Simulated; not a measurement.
# Cr3GeN: a trial structure relaxed, part 4 of 4

Where does Cr3GeN go from the start given, cubic perovskite type (Pm-3m, No. 221)?

DFT PBE, scalar-relativistic, plane waves, PAW. The steps go on from the part before.

## (9) Changing settings: dr2_threshold 1.0e-09

Input file input.yaml:

```yaml
crystal:
  lattice:
    - [3.8072600913, 0.0, 0.0]
    - [0.0, 3.8072600913, 0.0]
    - [0.0, 0.0, 3.8922253604]
  atoms:
    - { symbol: Cr, position: [0.0, 0.5, 0.0621417258], spin: 0.5 }
    - { symbol: Cr, position: [0.0, 0.0, 0.5], spin: -0.67 }
    - { symbol: Cr, position: [0.5, 0.0, 0.9378582742], spin: 0.5 }
    - { symbol: Ge, position: [0.5, 0.5, 0.5] }
    - { symbol: "N", position: [0.0, 0.0, 0.0] }
basis:
  ecutwfc: 420
kpoints:
  mp_grid: { grid: [10, 10, 10] }
hamiltonian:
  xc: pbe
scf:
  occupations: { method: gaussian, width: 0.1 }
  convergence: { dr2_threshold: 1.0e-09 }
output:
  forces: true
  eigenvalues: true
  stress: true
magnetization:
  spin_polarized: true
```

Started as:

```bash
$ dft run input.yaml --threads 1 --pin off --max-ram 2560MiB --backend cpu --events-out ev --progress --plain --runs-dir out
```

The program printed:

```text
Warning: output.stress: scf.convergence.dr2_threshold = 1e-9 eV is looser than the 5e-10 eV advised for a printed stress (1e-10 eV for each atom of the cell: 5). What an SCF threshold leaves in a stress goes as its square root, and in the free energy as the threshold itself, and one threshold admits the most on a small cell: of the crystals measured, under no hybrid functional and no lock of the moments, on runs that ended without the residual-converged pass, on stresses that held no estimate of that error, the worst erred by over 100 MPa in a component at 1e-7 eV an atom and by under 5 at 1e-10. Set scf.convergence.dr2_threshold to 5e-10 eV or tighter. The threshold is an SCF's pass mark: one that does not reach it within its budget of iterations ends unconverged, or closes short of it on a stop that the run arms, and scf.convergence.dr2_threshold's page says what that costs each kind of run
Warning: RAYON_NUM_THREADS=1 ignored (pool sized by the plan → 1); use --threads N
Engine: dft, aarch64-unknown-linux-gnu
Pseudopotentials: kind: paw
Pseudopotential: Cr, paw, valence charge 14, recommended cutoff 420 eV (normal), Cr.paw
Pseudopotential: Ge, paw, valence charge 14, recommended cutoff 420 eV (normal), Ge.paw
Pseudopotential: N, paw, valence charge 5, recommended cutoff 420 eV (normal), N.paw
Functional definition: PBE
  parameter kappa = 0.804
  parameter beta = 0.06672455060314922
  exchange = pbe_x(kappa = kappa, mu = beta*pi^2/3)
  correlation = pbe_c(beta = beta)
Crystal: 5 atoms, lattice volume = 56.419 Å³
Basis set: ecut = 420 eV, 1093 PW (Γ), exchange–correlation on 54×54×54 points (8 copies of the dense FFT grid, shifted against one another)
Bands: 38, of which v1, the nominal top of the filled ones, is band 31 counted from 1 (30 counted from 0)
Symmetry: 8 space group operations
Space group: P-4m2 (ITA 115), of the structure as read, at distance tolerance 3.8e-5 Å
Magnetic group: BNS 115.283 (UNI 943), of the structure as read, at distance tolerance 3.8e-5 Å
k-points: 126 of 1000 (time reversal used)
Non-local potential: Cr, projectors of the file, l = 0: 3, l = 1: 2, l = 2: 3, l = 3: 1
Non-local potential: Ge, projectors of the file, l = 0: 2, l = 1: 2, l = 2: 3, l = 3: 1
Non-local potential: N, projectors of the file, l = 0: 2, l = 1: 2, l = 2: 1
PAW form: soft (Blöchl's): semilocal exchange-correlation on the pseudo side does not see the compensation charge
PAW one-centre angular grid: Cr, 590 points (default); XC on 64 Gauss nodes
PAW one-centre angular grid: Ge, 590 points (default); XC on 64 Gauss nodes
PAW one-centre angular grid: N, 110 points (default); XC on 64 Gauss nodes
Initial density: superposition of atomic densities (chi_scale 0.1, normalization cell, long waves kept (reshape's long-wave potential 0.01 eV rms))
Starting moments: Σ|m| = 1.67 μB on 3 of 5 sites
Initial wavefunctions: pseudopotential atomic-orbital guess
Functional: x = pbe(κ = 0.804, μ = 0.2195149727645171), c = pbe(β = 0.06672455060314922)
SCF iter   1: F=—  HF=-14819.185408 eV  |F-HF|=—  |Δ(HF+E_count)|=         —  Δρ=9.24e-2 (↑9.24e-2 ↓8.50e-2)  dr2=1.75e1  dr2_m=2.33e-1  M=0.095 μB ∫|m|=0.617 μB  β_m=0.30  ethr=3.10e-3  ⟨swp⟩=5.2  Hψ=30367  notcnv=0
Mixer restart at iter 1: flushing history
preconditioner: auto → Kerker (q_TF=auto, 2.764 Å⁻¹)  [metal: Δε(μ)=0.002 eV  Ē_g=12.806 eV  σ=0.100 eV  W_gap=0.01  n_scr=18 (ndim 8)  ℏωp=30.1 eV  f_vac=0.000  D(μ)=3.96/eV (n_scr^D=32)]
spin=Collinear: Kerker preconditioning applied to the charge; magnetization (m = ρ↑ − ρ↓) channel mixes plain (no charge-response kernel on spin).
SCF iter   2: F=—  HF=-14814.705345 eV  |F-HF|=—  |Δ(HF+E_count)|=    4.48e0  Δρ=4.12e-2 (↑4.12e-2 ↓3.78e-2)  dr2=3.67e0  dr2_m=7.08e-2  M=0.122 μB ∫|m|=0.730 μB  β_m=0.40  ethr=3.10e-3  ⟨swp⟩=2.9  Hψ=20579  notcnv=0  defer=316
SCF iter   3: F=—  HF=-14813.261786 eV  |F-HF|=—  |Δ(HF+E_count)|=    1.44e0  Δρ=1.49e-2 (↑1.49e-2 ↓1.45e-2)  dr2=3.22e-1  dr2_m=2.56e-3  M=0.150 μB ∫|m|=0.880 μB  β_m=0.66  ethr=3.10e-3  ⟨swp⟩=2.1  Hψ=14720  notcnv=0  defer=298
SCF iter   4: F=—  HF=-14813.368755 eV  |F-HF|=—  |Δ(HF+E_count)|=   1.07e-1  Δρ=4.03e-3 (↑4.03e-3 ↓3.25e-3)  dr2=1.21e-2  dr2_m=2.95e-3  M=0.170 μB ∫|m|=1.018 μB  β_m=0.83  ethr=5.27e-4  ⟨swp⟩=2.0  Hψ=14173  notcnv=0  defer=298
SCF iter   5: F=—  HF=-14813.389411 eV  |F-HF|=—  |Δ(HF+E_count)|=   2.07e-2  Δρ=4.73e-3 (↑3.97e-3 ↓4.73e-3)  dr2=1.02e-2  dr2_m=6.92e-3  M=0.185 μB ∫|m|=1.163 μB  β_m=0.83  ethr=1.99e-5  ⟨swp⟩=2.1  Hψ=14766  notcnv=0  defer=298
SCF iter   6: F=—  HF=-14813.387250 eV  |F-HF|=—  |Δ(HF+E_count)|=   2.16e-3  Δρ=3.51e-3 (↑3.51e-3 ↓2.97e-3)  dr2=4.18e-4  dr2_m=5.37e-3  M=0.199 μB ∫|m|=1.268 μB  β_m=0.91  ethr=1.68e-5  ⟨swp⟩=2.0  Hψ=16248  notcnv=0  defer=298
SCF iter   7: F=—  HF=-14813.388045 eV  |F-HF|=—  |Δ(HF+E_count)|=   7.96e-4  Δρ=3.69e-3 (↑2.52e-3 ↓3.69e-3)  dr2=1.05e-3  dr2_m=4.89e-3  M=0.207 μB ∫|m|=1.382 μB  β_m=0.91  ethr=6.84e-7  ⟨swp⟩=2.2  Hψ=17931  notcnv=0  defer=296
SCF iter   8: F=—  HF=-14813.390112 eV  |F-HF|=—  |Δ(HF+E_count)|=   2.07e-3  Δρ=3.60e-3 (↑3.60e-3 ↓1.77e-3)  dr2=3.48e-3  dr2_m=3.14e-3  M=0.238 μB ∫|m|=1.686 μB  β_m=0.57  ethr=6.84e-7  ⟨swp⟩=2.6  Hψ=19812  notcnv=0  defer=295
SCF iter   9: F=—  HF=-14813.390074 eV  |F-HF|=—  |Δ(HF+E_count)|=   3.82e-5  Δρ=1.95e-3 (↑1.28e-3 ↓1.95e-3)  dr2=2.65e-3  dr2_m=5.84e-4  M=0.255 μB ∫|m|=2.060 μB  β_m=0.90  ethr=6.84e-7  ⟨swp⟩=2.6  Hψ=20184  notcnv=0  defer=294
SCF iter  10: F=—  HF=-14813.390242 eV  |F-HF|=—  |Δ(HF+E_count)|=   1.68e-4  Δρ=3.78e-4 (↑3.38e-4 ↓3.78e-4)  dr2=1.39e-4  dr2_m=3.52e-5  M=0.256 μB ∫|m|=2.156 μB  β_m=0.95  ethr=6.84e-7  ⟨swp⟩=2.2  Hψ=17700  notcnv=0  defer=294
SCF iter  11: F=—  HF=-14813.390212 eV  |F-HF|=—  |Δ(HF+E_count)|=   2.98e-5  Δρ=3.17e-4 (↑3.17e-4 ↓1.73e-4)  dr2=2.86e-5  dr2_m=2.90e-5  M=0.252 μB ∫|m|=2.108 μB  β_m=0.93  ethr=2.28e-7  ⟨swp⟩=2.0  Hψ=15535  notcnv=0  defer=294
SCF iter  12: F=—  HF=-14813.390319 eV  |F-HF|=—  |Δ(HF+E_count)|=   1.07e-4  Δρ=5.35e-5 (↑5.35e-5 ↓4.59e-5)  dr2=1.85e-6  dr2_m=7.34e-7  M=0.253 μB ∫|m|=2.144 μB  β_m=0.97  ethr=4.69e-8  ⟨swp⟩=2.1  Hψ=16637  notcnv=0  defer=294
SCF iter  13: F=—  HF=-14813.390319 eV  |F-HF|=—  |Δ(HF+E_count)|=   8.27e-8  Δρ=5.76e-5 (↑5.76e-5 ↓4.11e-5)  dr2=3.92e-6  dr2_m=4.76e-7  M=0.252 μB ∫|m|=2.147 μB  β_m=0.97  ethr=3.04e-9  ⟨swp⟩=2.0  Hψ=15137  notcnv=0  defer=294
SCF iter  14: F=—  HF=-14813.390319 eV  |F-HF|=—  |Δ(HF+E_count)|=   3.41e-7  Δρ=1.95e-5 (↑1.95e-5 ↓1.53e-5)  dr2=6.62e-7  dr2_m=2.02e-8  M=0.252 μB ∫|m|=2.143 μB  β_m=0.98  ethr=3.04e-9  ⟨swp⟩=2.0  Hψ=14519  notcnv=0  defer=294
SCF iter  15: F=—  HF=-14813.390319 eV  |F-HF|=—  |Δ(HF+E_count)|=   8.86e-8  Δρ=8.35e-6 (↑4.54e-6 ↓8.35e-6)  dr2=1.03e-8  dr2_m=2.07e-8  M=0.252 μB ∫|m|=2.144 μB  β_m=0.99  ethr=1.09e-9  ⟨swp⟩=2.0  Hψ=14306  notcnv=0  defer=294
SCF iter  16: F=—  HF=-14813.390319 eV  |F-HF|=—  |Δ(HF+E_count)|=   6.71e-9  Δρ=4.64e-6 (↑2.87e-6 ↓4.64e-6)  dr2=3.36e-8  dr2_m=1.60e-9  M=0.251 μB ∫|m|=2.143 μB  β_m=0.99  ethr=1.68e-11  ⟨swp⟩=2.0  Hψ=17096  notcnv=0  defer=294
SCF iter  17: F=—  HF=-14813.390319 eV  |F-HF|=—  |Δ(HF+E_count)|=   4.13e-9  Δρ=1.62e-6 (↑8.70e-7 ↓1.62e-6)  dr2=1.75e-9  dr2_m=3.54e-10  M=0.251 μB ∫|m|=2.143 μB  β_m=0.82  ethr=1.68e-11  ⟨swp⟩=2.0  Hψ=17146  notcnv=0  defer=294
SCF iter  18: F=-14813.390319 eV  HF=-14813.390319 eV  |F-HF|=2.07e-10  |Δ(HF+E_count)|=   1.41e-9  Δρ=4.96e-7 (↑3.39e-7 ↓4.96e-7)  dr2=2.54e-10  dr2_m=2.72e-11  M=0.251 μB ∫|m|=2.143 μB  ethr=1.64e-12  ⟨swp⟩=7.5  Hψ=36991  notcnv=0
SCF 1 converged in 18 iterations: F = -14813.390319 eV  dr2 = 2.54e-10
Symmetry: 4 space group operations
k-points: 216 of 1000 (time reversal used)
Initial density: read from a saved state, or passed on in memory by an earlier SCF of this step, an earlier step, the calling program or the single point that the run made first
Starting moments: Σ|m| = 1.67 μB on 3 of 5 sites; this step starts from the density that it was given
Initial wavefunctions: those read from a saved state, or passed on in memory by an earlier step or the calling program
iter 1 solved again at ethr=1.00e-12 eV; its pass at ethr=1.64e-6 eV (dr2=2.54e-10 eV) is discarded
SCF iter   1: F=—  HF=-14813.390319 eV  |F-HF|=—  |Δ(HF+E_count)|=         —  Δρ=4.96e-7 (↑3.39e-7 ↓4.96e-7)  dr2=2.54e-10  dr2_m=2.72e-11  M=0.251 μB ∫|m|=2.143 μB  ethr=1.00e-12  ⟨swp⟩=1.0  Hψ=72997  notcnv=0
preconditioner: auto → Kerker (q_TF=auto, 2.764 Å⁻¹)  [metal: Δε(μ)=0.002 eV  Ē_g=11.511 eV  σ=0.100 eV  W_gap=0.01  n_scr=18 (ndim 8)  ℏωp=30.1 eV  f_vac=0.000  D(μ)=4.42/eV (n_scr^D=56)]
spin=Collinear: Kerker preconditioning applied to the charge; magnetization (m = ρ↑ − ρ↓) channel mixes plain (no charge-response kernel on spin).
SCF iter   2: F=—  HF=-14813.390319 eV  |F-HF|=—  |Δ(HF+E_count)|=  6.51e-10  Δρ=1.62e-6 (↑1.45e-6 ↓1.62e-6)  dr2=6.34e-9  dr2_m=1.26e-11  M=0.251 μB ∫|m|=2.143 μB  β_m=0.30  ethr=1.00e-12  ⟨swp⟩=1.0  Hψ=63876  notcnv=0
SCF iter   3: F=—  HF=-14813.390319 eV  |F-HF|=—  |Δ(HF+E_count)|=  1.53e-10  Δρ=2.18e-6 (↑1.87e-6 ↓2.18e-6)  dr2=1.20e-8  dr2_m=5.53e-11  M=0.251 μB ∫|m|=2.143 μB  β_m=0.23  ethr=1.00e-12  ⟨swp⟩=1.0  Hψ=47049  notcnv=0
SCF iter   4: F=-14813.390319 eV  HF=-14813.390319 eV  |F-HF|=6.42e-10  |Δ(HF+E_count)|=  4.67e-10  Δρ=5.30e-7 (↑5.30e-7 ↓4.18e-7)  dr2=6.75e-10  dr2_m=4.32e-12  M=0.251 μB ∫|m|=2.143 μB  ethr=1.00e-12  ⟨swp⟩=1.0  Hψ=44839  notcnv=0
SCF 2 converged in 4 iterations: F = -14813.390319 eV  dr2 = 6.75e-10
SCF converged after 18 iterations
Magnetization: 0.2514 μB (30.6257 up, 30.3743 down)
Absolute magnetization: 2.1443 μB (∫|ρ↑−ρ↓|, with the PAW one-centre terms)
Spin contamination: 0.4511 ħ² per cell (⟨S²⟩ above its minimum at these occupations)
Per-site moments (μB) at R_I (Å): [(0.4587505836932024, 0.7915603350048641), (-0.7225794242293915, 0.8027714805825), (0.4587505836932024, 0.7915603350048641), (-0.003556499177915968, 1.0539558099465889), (-0.013442391356152153, 0.7915603350048641)]
Free energy (F): -14813.390319 eV
Harris-Foulkes:  -14813.390319 eV  (|F-HF|=2.07e-10)
Internal energy: -14813.368218 eV  (E = F + TS)
E sigma→0 (E₀):  -14813.379269 eV
Entropy (-TS):   -0.022101 eV (-4.420 meV/atom)
Fermi energy:    17.365159 eV
--- Per-component energies (eV) ---
  E_band       = -519.566826
  E_kinetic    = 1280.421291
  E_local      = -5933.520234  (includes V_loc(G=0)·N_el)
  E_nonlocal   = 705.067966
  E_hartree    = 2582.387525
  E_xc         = -556.817667
  E_vxc        = -678.708405  (∫ρ·V_xc dr)
  E_paw        = -5736.747222  (= ΣΔE_a)
  E_vpaw       = -1057.603247  (= ΣTr[D̂ρ^β])
  E_aug_tail   = 0.001552  (compensation charges beyond the density's cutoff)
  E_ewald      = -7154.161429
  E_smearing   = -0.022101  (= −TS)
  E_closure    = -0.000000  (closes the sum)
  Σ components = -14813.390319   (vs F -14813.390319, Δ=0.00e0)
--- Forces (eV/Å), atoms counted from 1 ---
  atom   1  Cr     0.00000000     0.00000000    -0.00709618
  atom   2  Cr     0.00000000     0.00000000     0.00000000
  atom   3  Cr     0.00000000     0.00000000     0.00709618
  atom   4  Ge     0.00000000     0.00000000     0.00000000
  atom   5  N     -0.00000000     0.00000000     0.00000000
  max |Σ_I F_I| component: 8.33e-17 eV/Å
--- Stress (GPa, compression-positive) ---
        0.020878       0.000000      -0.000000
        0.000000       0.020878       0.000000
       -0.000000       0.000000       0.025929
  P = ⅓ Tr σ = 0.0226 GPa (0.226 kbar)
--- Band table (eV; the first three rows and the last of 252) ---
  k-point 0 ↑: bands = ["-54.6661", "-54.6038", "-53.9750", "-26.2058", "-26.2058", "-26.1414", "-26.0419", "-25.8643", "-25.8643", "-25.5315", "-25.2610", "-25.2610", "-7.1594", "-7.1594", "-7.1588", "-7.1563", "-7.1542", "-0.0613", "6.6410", "12.0178", "12.3999", "12.3999", "14.4684", "14.5532", "14.6036", "14.6698", "14.6698", "16.4121", "16.4121", "16.6976", "17.7354", "18.0044", "18.4012", "18.4012", "18.5236", "18.7357", "19.4136", "19.5064"]
  k-point 1 ↑: bands = ["-54.6657", "-54.6039", "-53.9752", "-26.2041", "-26.2041", "-26.1370", "-26.0426", "-25.8646", "-25.8646", "-25.5375", "-25.2624", "-25.2624", "-7.1592", "-7.1592", "-7.1586", "-7.1563", "-7.1532", "-0.0070", "6.6975", "11.7985", "12.3589", "12.3589", "14.3049", "14.5835", "14.6234", "14.6234", "14.6785", "16.3965", "16.3965", "16.5019", "17.6625", "17.8995", "18.5992", "18.5992", "18.6552", "18.7657", "19.3389", "19.5409"]
  k-point 2 ↑: bands = ["-54.6646", "-54.6043", "-53.9758", "-26.1996", "-26.1996", "-26.1249", "-26.0449", "-25.8655", "-25.8655", "-25.5535", "-25.2662", "-25.2662", "-7.1586", "-7.1586", "-7.1579", "-7.1561", "-7.1508", "0.1404", "6.8472", "11.2984", "12.2577", "12.2577", "13.7314", "14.4956", "14.4956", "14.6677", "14.9042", "16.2920", "16.4083", "16.4083", "17.4810", "17.8162", "18.5061", "18.8304", "19.0081", "19.0081", "19.5595", "19.7196"]
  k-point 125 ↓: bands = ["-54.8845", "-54.0541", "-54.0541", "-26.4737", "-26.2905", "-26.2905", "-25.7378", "-25.5266", "-25.5034", "-25.3182", "-25.3182", "-25.2351", "-7.1638", "-7.1638", "-7.1628", "-7.1441", "-7.1378", "1.8983", "8.3913", "9.4641", "9.4641", "9.5380", "13.9905", "13.9905", "14.2108", "15.8827", "16.0358", "16.0358", "16.0791", "16.7257", "16.7257", "17.5831", "17.7694", "18.7911", "18.7911", "18.8451", "19.0889", "20.6938"]
```

Run time: 3.7 min. Hardware: 1 thread of Arm Neoverse V1, shared host; peak memory 0.85 GiB.

```tsv
run	ending	energy change	pressure (GPa)	gap (eV)	abs. moment (μB)	force (eV/Å)	cycles	time
step 8	converged	0	0.0	0.00	2.14	0.01	-	7 min
variant	converged	0.0 meV/atom	0.0	0.00	2.14	0.01	18	3.7 min
```

Same state: the changed convergence setting leaves the energy within 0.5 meV/atom.

## (10) Ranking

This closing draws on all 4 parts.

Formation energies count from the elements, computed with the same settings in runs not shown here.

| candidate | start | space group at the end | atoms | volume (Å³/atom) | energy above the lowest (meV/atom) | gap on the mesh (eV) | formation energy (eV/atom) | largest moment (μB) |
| --- | --- | --- | --- | --- | --- | --- | --- | --- |
| A' | from a rattle test | P-4m2 | 5 | 11.28 | 0.0 | 0.00 | -0.227 | 0.72 |
| A | cubic perovskite type (Pm-3m, No. 221) | Pm-3m | 5 | 11.12 | 20.2 | 0.00 | -0.207 | 0.00 |

In words: The lowest is A', in P-4m2; A follows 20 meV/atom higher. Other structures, not tried here, may lie lower. With -0.23 eV/atom the lowest lies under the elements, which doesn't yet make it stable against other compounds of them. Some metallic runs here have no spin polarisation while others do; where cell and settings agree, the difference is what magnetism gains.
